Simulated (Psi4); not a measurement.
**CCSD(T)/cc-pVDZ run of CH5BO2 (SMILES COBO)**

Aim: the energy change on altering one bond length of CH5BO2 at CCSD(T)/cc-pVDZ, from 2 runs. 

The calculation is run with Psi4 1.11.

1 further run of the same task is left out (set aside as unsound or not needed).

## (1) The structure to begin with

CH5BO2 has 9 atoms, charge 0, and is taken as a singlet. SMILES: `COBO`. The shape is that of a PBE0-D4/def2-TZVP optimisation. This is one conformer, not always the lowest.

Bond lengths: C1–O2 1.410 Å, O2–B3 1.356 Å, B3–O4 1.356 Å, C1–H5 1.094 Å, C1–H6 1.092 Å, C1–H7 1.092 Å, B3–H8 1.199 Å, O4–H9 0.962 Å. Some angles: C1–O2–B3 121.7°, O2–B3–O4 119.6°, O2–C1–H5 111.5°, O2–C1–H6 109.2°, O2–C1–H7 109.3°, O2–B3–H8 121.8°, O4–B3–H8 118.6°, B3–O4–H9 112.1°, H5–C1–H6 109.1°, H5–C1–H7 109.0°.

## (2) A single-point energy at CCSD(T)/cc-pVDZ

Input file calc.dat:

```
memory 2.2 GB

molecule {
  C
  O 1 1.410195
  B 2 1.355959 1 121.7479
  O 3 1.355649 2 119.59263 1 -179.89416
  H 1 1.093615 2 111.54184 3 -0.9633
  H 1 1.092237 5 109.05593 2 120.68693
  H 1 1.092345 6 108.6743 5 -118.76335
  H 3 1.198599 4 118.6157 2 179.93643
  H 4 0.962402 3 112.12947 8 179.98551
  units angstrom
  symmetry c1
  no_reorient
  no_com
}

set globals {
  basis cc-pVDZ
  reference rhf
  puream true
  e_convergence 1e-09
  d_convergence 1e-08
  scf_type pk
  num_frozen_docc 4
}

E = energy('ccsd(t)')
print_variables()
```

Run with:

```console
psi4 -i calc.dat -o calc.out -n 1
```

calc.out:

```text
[...]
  Running in c1 symmetry.
[...]
  Nuclear repulsion =  115.438973459004870
[...]
  Multiplicity = 1
[...]
  Nalpha       = 16
  Nbeta        = 16
[...]
    Number of basis functions: 81
[...]
   @RHF iter   1:  -215.19087064351226   -9.61683e-01   5.92173e-03 DIIS/ADIIS
[...]
   @RHF iter  11:  -215.29575439498490   -1.38414e-11   8.97245e-09 DIIS
[...]
    Orbital Energies [Eh]
    ---------------------
    Doubly Occupied:
       1A    -20.565137     2A    -20.562025     3A    -11.289314
       4A     -7.641776     5A     -1.390020     6A     -1.347704
       7A     -0.944974     8A     -0.754709     9A     -0.702510
      10A     -0.653144    11A     -0.638771    12A     -0.551807
      13A     -0.536378    14A     -0.530675    15A     -0.478414
      16A     -0.457638
[...]
  @RHF Final Energy:  -215.29575439498490
   => Energetics <=
    Nuclear Repulsion Energy =            115.4389734590048704
    One-Electron Energy =                -523.3794659332934316
    Two-Electron Energy =                 192.6447380793036928
    Total Energy =                       -215.2957543949848969
[...]
 Multipole Moments:
 ------------------------------------------------------------------------------------
     Multipole            Electronic (a.u.)      Nuclear  (a.u.)        Total (a.u.)
 ------------------------------------------------------------------------------------
 L = 1.  Multiply by 2.5417464519 to convert [e a0] to [Debye]
 Dipole X            :         -0.0025007            0.0011936           -0.0013071
 Dipole Y            :         -0.4323383            0.8943942            0.4620559
 Dipole Z            :          4.0188358           -4.5952492           -0.5764135
 Magnitude           :                                                    0.7387488
[...]
      * MP2 total energy                      = -215.894935404021794
[...]
      * CCSD total energy                     = -215.929148500489930
[...]
      * CCSD(T) total energy                  = -215.944784620428550
[...]
```

Run time: 39 s. Hardware: 1 thread of Intel Xeon Platinum 8259CL at 2.50GHz (Skylake/Cascade Lake), shared host; peak memory 0.46 GiB.

## (3) The distorted shape at the same level

Input file ch5bo2_ase.py:

```python
import numpy as np
from ase.calculators.psi4 import Psi4
from ase import Atoms

a = Atoms(['C', 'O', 'B', 'O', 'H', 'H', 'H', 'H', 'H'], positions=[
    [0.405793, 0.726058, -0.981753],
    [0.010493, 0.378958, 0.326647],
    [-0.010907, -0.909942, 0.747247],
    [-0.400607, -1.194342, 2.014147],
    [0.692093, -0.155642, -1.561953],
    [1.255393, 1.410558, -0.930553],
    [-0.544800, 1.307500, -1.561700],
    [0.307893, -1.814242, 0.028047],
    [-0.634907, -0.402142, 2.507847],
])
calc = Psi4(atoms=a, method='ccsd(t)', basis='cc-pVDZ', memory='2200MB', num_threads=1, charge=0, multiplicity=1, label='ch5bo2')
calc.psi4.set_options({'puream': True, 'e_convergence': 1e-09, 'd_convergence': 1e-08, 'scf_type': 'pk', 'num_frozen_docc': 4})
a.calc = calc

print(f'energy: {a.get_potential_energy():.6f} eV')
```

Run with:

```console
python ch5bo2_ase.py
```

ch5bo2.dat:

```text
[...]
  Running in c1 symmetry.
[...]
  Nuclear repulsion =  114.831905604449460
[...]
  Multiplicity = 1
[...]
  Nalpha       = 16
  Nbeta        = 16
[...]
    Number of basis functions: 81
[...]
   @RHF iter   1:  -215.17643666679541   -1.03380e+00   5.92275e-03 ADIIS/DIIS
[...]
   @RHF iter  11:  -215.28210658029414   -1.83604e-11   9.84116e-09 DIIS
[...]
    Orbital Energies [Eh]
    ---------------------
    Doubly Occupied:
       1A    -20.568913     2A    -20.563686     3A    -11.307583
       4A     -7.644049     5A     -1.392647     6A     -1.349591
       7A     -0.933071     8A     -0.756347     9A     -0.704957
      10A     -0.653042    11A     -0.623978    12A     -0.551748
      13A     -0.535539    14A     -0.527111    15A     -0.480022
      16A     -0.449660
[...]
  @RHF Final Energy:  -215.28210658029414
   => Energetics <=
    Nuclear Repulsion Energy =            114.8319056044494602
    One-Electron Energy =                -522.1441349962780123
    Two-Electron Energy =                 192.0301228115344259
    Total Energy =                       -215.2821065802941405
[...]
 Multipole Moments:
 ------------------------------------------------------------------------------------
     Multipole            Electronic (a.u.)      Nuclear  (a.u.)        Total (a.u.)
 ------------------------------------------------------------------------------------
 L = 1.  Multiply by 2.5417464519 to convert [e a0] to [Debye]
 Dipole X            :         -0.9083935            1.0422698            0.1338762
 Dipole Y            :         -1.5167222            2.0610278            0.5443056
 Dipole Z            :          3.7527763           -4.1421065           -0.3893302
 Magnitude           :                                                    0.6824730
[...]
      * MP2 total energy                      = -215.883777744711722
[...]
      * CCSD total energy                     = -215.918632422410269
[...]
      * CCSD(T) total energy                  = -215.934619466009252
```

The script printed:

```text
energy: -5875.880286 eV
```

Run time: 39 s. Hardware: 1 thread of Intel Xeon Platinum 8259CL at 2.50GHz (Skylake/Cascade Lake), shared host; peak memory 0.47 GiB.

## (4) Outcome

At CCSD(T)/cc-pVDZ, 4 core orbitals frozen:

| quantity | value |
| --- | --- |
| first shape: total energy | -215.94478 Eh |
| first shape: HOMO energy (Hartree–Fock orbitals) | -12.45 eV |
| first shape: LUMO energy (Hartree–Fock orbitals) | 5.04 eV |
| first shape: HOMO–LUMO gap (Hartree–Fock orbitals) | 17.49 eV |
| first shape: correlation energy (4 core orbitals frozen) | -649.0 mEh |
| first shape: (T) correction | -15.64 mEh |
| first shape: T1 diagnostic | 0.013 |
| distorted shape: total energy | -215.93462 Eh |
| distorted shape: HOMO energy (Hartree–Fock orbitals) | -12.24 eV |
| distorted shape: LUMO energy (Hartree–Fock orbitals) | 4.96 eV |
| distorted shape: HOMO–LUMO gap (Hartree–Fock orbitals) | 17.20 eV |
| distorted shape: correlation energy (4 core orbitals frozen) | -652.5 mEh |
| distorted shape: (T) correction | -15.99 mEh |
| distorted shape: T1 diagnostic | 0.013 |
| energy change with the C1–H7 bond stretched from 1.092 to 1.256 Å | 0.277 eV |

In words: With the C1–H7 bond stretched from 1.092 to 1.256 Å the energy rises by 0.28 eV (26.7 kJ/mol). The first shape isn't relaxed at this level, so the change isn't measured from a minimum. The triples (first shape) make up 2.4 % of the correlation energy. The triples (distorted shape) make up 2.5 % of the correlation energy.
